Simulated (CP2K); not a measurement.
# C2H8AlFO (SMILES C[O+]([AlH3-])CF) at PM6, part 2 of 2

CP2K 2026.2. The steps go on from the part before.

## Step 3: The doublet cation at the same level

mol.inp

```
&GLOBAL
    PROJECT_NAME mol
    RUN_TYPE ENERGY_FORCE
    PRINT_LEVEL MEDIUM
&END GLOBAL
&FORCE_EVAL
    METHOD Quickstep
    &DFT
        CHARGE 1
        MULTIPLICITY 2
        LSD T
        &QS
            METHOD PM6
            EPS_DEFAULT 1.0E-10
            &SE
                &COULOMB
                    CUTOFF [angstrom] 50
                    RC_RANGE [angstrom] 0
                &END COULOMB
                &EXCHANGE
                    CUTOFF [angstrom] 50
                    RC_RANGE [angstrom] 0
                &END EXCHANGE
            &END SE
        &END QS
        &POISSON
            PERIODIC NONE
            POISSON_SOLVER ANALYTIC
        &END POISSON
        &SCF
            SCF_GUESS ATOMIC
            EPS_SCF 1.0E-07
            MAX_SCF 50
            &OT
                MINIMIZER DIIS
                PRECONDITIONER FULL_ALL
            &END OT
            &OUTER_SCF
                EPS_SCF 1.0E-07
                MAX_SCF 5
            &END OUTER_SCF
        &END SCF
        &PRINT
            &MOMENTS
                PERIODIC F
                REFERENCE COM
                MAX_MOMENT 1
            &END MOMENTS
            &MO_CUBES
                NLUMO 1
                NHOMO -1
                WRITE_CUBE F
            &END MO_CUBES
            &HIRSHFELD OFF
            &END HIRSHFELD
        &END PRINT
    &END DFT
    ! structure
    &SUBSYS
        &CELL
            ABC 20.5 20.1 19.4
            PERIODIC NONE
        &END CELL
        &COORD
            C     -1.152660     0.388930     0.955860
            O     -0.094410     0.022150     0.082280
            Al     1.085430    -1.464790     0.027960
            C      0.190480     0.930010    -0.910150
            F     -0.870430     1.048490    -1.753650
            H     -0.909630     1.316760     1.479710
            H     -1.244940    -0.428830     1.668100
            H     -2.084050     0.506500     0.398320
            H      0.431510    -2.181900     1.264170
            H      2.417820    -0.630520     0.214140
            H      0.797770    -1.975250    -1.431000
            H      1.038140     0.532720    -1.481110
            H      0.394970     1.935730    -0.514640
        &END COORD
        &TOPOLOGY
            &CENTER_COORDINATES
            &END CENTER_COORDINATES
        &END TOPOLOGY
    &END SUBSYS
    ! extra output
    &PRINT
        &FORCES ON
        &END FORCES
    &END PRINT
&END FORCE_EVAL
```

Started as:

```sh
$ OMP_NUM_THREADS=1 cp2k.psmp -i mol.inp > mol.out 2>&1
```

Standard output:

```text
CP2K| version string:                                       CP2K version 2026.2
 CP2K| Input file name                                                   mol.inp

 GLOBAL| Basis set file name                                           BASIS_SET
 GLOBAL| Potential file name                                           POTENTIAL
 GLOBAL| Coordinate file name                                      __STD_INPUT__
 GLOBAL| Method name                                                        CP2K
 GLOBAL| Project name                                                        mol
 GLOBAL| Run type                                                   ENERGY_FORCE
 GLOBAL| FFT library                                                       FFTW3
 GLOBAL| Diagonalization library                                       ScaLAPACK
 GLOBAL| Global print level                                               MEDIUM
 GLOBAL| Total number of message passing processes                             1
 GLOBAL| Number of threads for this process                                    1
 GLOBAL| CPU model name                                                  UNKNOWN

 CELL| Volume [angstrom^3]:                                          7993.770000
 CELL| Vector a [angstrom]:      20.500     0.000     0.000   |a| =    20.500000
 CELL| Vector b [angstrom]:       0.000    20.100     0.000   |b| =    20.100000
 CELL| Vector c [angstrom]:       0.000     0.000    19.400   |c| =    19.400000
 CELL| Angle (b,c), alpha [degree]:                                    90.000000
 CELL| Angle (a,c), beta  [degree]:                                    90.000000
 CELL| Angle (a,b), gamma [degree]:                                    90.000000
 CELL| Numerically orthorhombic:                                             YES
 CELL| Periodicity                                                          NONE

 GENERATE|  Preliminary Number of Bonds generated:                             0
 GENERATE|  Achieved consistency in connectivity generation.

                                   2008 - 2015

 SEMIEMPIRICAL|                             Coulomb Integral cutoff/taper values
 SEMIEMPIRICAL| Cutoff [a.u.]                                             94.486
 SEMIEMPIRICAL| Taper  [a.u.]                                             94.486
 SEMIEMPIRICAL| Range  [a.u.]                                              0.000

 SEMIEMPIRICAL|                            Exchange Integral cutoff/taper values
 SEMIEMPIRICAL| Cutoff [a.u.]                                             94.486
 SEMIEMPIRICAL| Taper  [a.u.]                                             94.486
 SEMIEMPIRICAL| Range  [a.u.]                                              0.000

 ATOMIC KIND INFORMATION

  1. Atomic kind: C                                     Number of atoms:       2

     Orbital Basis Set                                             Carbon_STO-6G

       Number of orbital shell sets:                                           2
       Number of orbital shells:                                               2
       Number of primitive Cartesian functions:                               12
       Number of Cartesian basis functions:                                    4
       Number of spherical basis functions:                                    4
       Norm type:                                                              2

     AE Potential information for                                         Carbon
       Gaussian exponent of the core charge distribution:               3.373250
       Electronic configuration (s p d ...):                       2   2   0   0

  2. Atomic kind: O                                     Number of atoms:       1

     Orbital Basis Set                                             Oxygen_STO-6G

       Number of orbital shell sets:                                           2
       Number of orbital shells:                                               2
       Number of primitive Cartesian functions:                               12
       Number of Cartesian basis functions:                                    4
       Number of spherical basis functions:                                    4
       Norm type:                                                              2

     AE Potential information for                                         Oxygen
       Gaussian exponent of the core charge distribution:               3.753049
       Electronic configuration (s p d ...):                       2   4   0   0

  3. Atomic kind: Al                                    Number of atoms:       1

     Orbital Basis Set                                          Aluminium_STO-6G

       Number of orbital shell sets:                                           3
       Number of orbital shells:                                               3
       Number of primitive Cartesian functions:                               18
       Number of Cartesian basis functions:                                   10
       Number of spherical basis functions:                                    9
       Norm type:                                                              2

     AE Potential information for                                      Aluminium
       Gaussian exponent of the core charge distribution:               1.436369
       Electronic configuration (s p d ...):                       2   1   0   0

  4. Atomic kind: F                                     Number of atoms:       1

     Orbital Basis Set                                           Fluorine_STO-6G

[... 110 lines left out ...]
  eps_taylor     :   0.10000E-15                  max_taylor     :             4
  ----------------------------------- OT ---------------------------------------

  Step     Update method      Time    Convergence         Total energy    Change
  ------------------------------------------------------------------------------
     1 OT DIIS     0.15E+00    0.0     0.13824127       -35.9300030062 -3.59E+01
     2 OT DIIS     0.15E+00    0.0     0.10952013       -38.3013210246 -2.37E+00
     3 OT DIIS     0.15E+00    0.0     0.08554422       -39.7054318100 -1.40E+00
[... 46 lines of this table left out ...]
    50 OT DIIS     0.15E+00    0.0     0.00006691       -42.4041681460 -1.60E-05

  Leaving inner SCF loop after reaching    50 steps.

  Core-core repulsion energy [eV]:                           2572.98935861524069
  Core Hamiltonian energy [eV]:                             -1885.00620436970257
  Two-electron integral energy [eV]:                        -3683.71850156881101
  Electronic energy [eV]:                                   -3726.86545515410853

  Total energy [eV]:                                        -1153.87609653886716

  Atomic reference energy [eV]:                              1163.47036713008629
  Heat of formation [kcal/mol]:                               221.24915341051917

  outer SCF iter =    1 RMS gradient =   0.67E-04 energy =        -42.4041681460

  ----------------------------------- OT ---------------------------------------
  Minimizer      : DIIS                : direct inversion
                                         in the iterative subspace
                                         using   7 DIIS vectors
                                         safer DIIS on
  Preconditioner : FULL_ALL            : diagonalization, state selective
  Precond_solver : DEFAULT
  stepsize       :    0.15000000                  energy_gap     :    0.08000000
  eps_taylor     :   0.10000E-15                  max_taylor     :             4
  ----------------------------------- OT ---------------------------------------

  Step     Update method      Time    Convergence         Total energy    Change
  ------------------------------------------------------------------------------
     1 OT DIIS     0.15E+00    0.1     0.00036687       -42.4041792001 -1.11E-05
     2 OT DIIS     0.15E+00    0.0     0.00029349       -42.4041977734 -1.86E-05
     3 OT DIIS     0.15E+00    0.0     0.00007517       -42.4042313556 -3.36E-05
[... 15 lines of this table left out ...]
    19 OT DIIS     0.15E+00    0.0     0.00000009       -42.4042428373 -6.34E-12

  *** SCF run converged in    19 steps ***

  Core-core repulsion energy [eV]:                           2572.98935861524069
  Core Hamiltonian energy [eV]:                             -1885.12463138742646
  Two-electron integral energy [eV]:                        -3683.48571244132336
  Electronic energy [eV]:                                   -3726.86748760808769

  Total energy [eV]:                                        -1153.87812899284722

  Atomic reference energy [eV]:                              1163.47036713008629
  Heat of formation [kcal/mol]:                               221.20228390458425

  outer SCF iter =    2 RMS gradient =   0.91E-07 energy =        -42.4042428373
  outer SCF loop converged in   2 iterations or   69 steps

 POPULATION ANALYSIS

 # Atom  Element  Kind  Atomic population (alpha,beta)   Net charge  Spin moment
      1     C        1           2.076503     2.087217    -0.163719    -0.010714
      4     C        1           1.942888     1.953167     0.103945    -0.010279
      2     O        2           3.230613     3.125034    -0.355647     0.105579
[... 9 lines of this table left out ...]
     13     H        5           0.415523     0.413780     0.170697     0.001743
 # Total charge and spin        16.000000    15.000000     1.000000

 SE_DIPOLE| Dipole type                                             non-periodic
 SE_DIPOLE| Moment [a.u.]          -1.38645731       0.45053714      -0.68946085
 SE_DIPOLE| Moment [Debye]         -3.52402265       1.14515108      -1.75243451
 SE_DIPOLE| Derivative [a.u.]       0.00000000       0.00000000       0.00000000

 *** WARNING in qs_scf_post_se.F:140 :: Printing of MO cube files not ***
 *** implemented for Semi-Empirical method.                           ***

 ENERGY| Total FORCE_EVAL ( QS ) energy [hartree]            -42.404242837325086

 FORCES| Atomic forces [hartree/bohr]
 FORCES|   Atom     x               y               z               |f|
 FORCES|      1 -1.96495645E-02 -9.61255914E-04  2.57358328E-02   3.23938650E-02
 FORCES|      2 -3.55478423E-03 -1.22894747E-02  3.14386173E-03   1.31738964E-02
 FORCES|      3 -5.93409851E-02 -5.67012814E-02  6.12021333E-02   1.02382073E-01
[... 10 lines of this table left out ...]
 FORCES| Sum     1.11022302E-15 -1.04083409E-17 -1.06858966E-15
 FORCES| Total atomic force                                       1.54096962E-15

 MEMORY| Estimated peak process memory [MiB]                                 140

 -------------------------------------------------------------------------------
 ----                             MULTIGRID INFO                            ----
 -------------------------------------------------------------------------------
 total grid count     :          3660              cutoff [a.u.]            1.00

 -------------------------------------------------------------------------------
 -                                                                             -
 -                                T I M I N G                                  -
 -                                                                             -
 -------------------------------------------------------------------------------
 SUBROUTINE                       CALLS  ASD         SELF TIME        TOTAL TIME
                                MAXIMUM       AVERAGE  MAXIMUM  AVERAGE  MAXIMUM
 CP2K                                 1  1.0    0.004    0.004    1.557    1.557
 qs_forces                            1  2.0    0.000    0.000    1.544    1.544
 qs_energies                          1  3.0    0.000    0.000    1.537    1.537
 scf_env_do_scf                       1  4.0    0.000    0.000    1.530    1.530
 scf_env_do_scf_inner_loop           69  5.0    0.004    0.004    1.500    1.500
 qs_scf_new_mos                      69  6.0    0.000    0.000    1.353    1.353
 qs_scf_loop_do_ot                   69  7.0    0.001    0.001    1.353    1.353
 ot_scf_mini                         69  8.0    0.002    0.002    1.288    1.288
 dbcsr_multiply_generic            3004 11.3    0.073    0.073    1.155    1.155
 ot_mini                             69  9.0    0.001    0.001    0.886    0.886
 qs_ot_get_derivative               138 10.0    0.001    0.001    0.674    0.674
 make_m2s                          6008 12.3    0.034    0.034    0.481    0.481
 qs_ot_get_derivative_diag           98 11.0    0.002    0.002    0.374    0.374
 multiply_cannon                   3004 12.3    0.183    0.183    0.321    0.321
 qs_ot_get_p                        142  8.9    0.001    0.001    0.295    0.295
 -------------------------------------------------------------------------------

 -------------------------------------------------------------------------------
```

It took 1.9 s on 1 thread of Arm Neoverse N1, shared host; peak memory 0.14 GiB.

## Step 4: What came out

The summary covers parts 1 to 2.

Level: PM6.

| quantity | value |
| --- | --- |
| singlet C2H8AlFO: total energy | -42.77466 Eh |
| singlet C2H8AlFO: dipole moment | 4.17 D |
| singlet C2H8AlFO: HOMO energy | -10.42 eV |
| singlet C2H8AlFO: LUMO energy | -0.24 eV |
| singlet C2H8AlFO: HOMO–LUMO gap | 10.18 eV |
| singlet C2H8AlFO: heat of formation at this unrelaxed shape | -11.2 kcal/mol |
| singlet C2H8AlFO: largest force on an atom | 2.882 eV/Å |
| doublet cation: total energy | -42.40424 Eh |
| doublet cation: heat of formation at this unrelaxed shape | 221.2 kcal/mol |
| doublet cation: largest force on an atom | 5.265 eV/Å |
| vertical ionisation energy (to the doublet cation) | 10.080 eV |

In words: Removing an electron at fixed nuclei costs 10.08 eV (973 kJ/mol). The largest force (singlet C2H8AlFO) is 2.88 eV/Å: the shape isn't a stationary point for this species at this level.
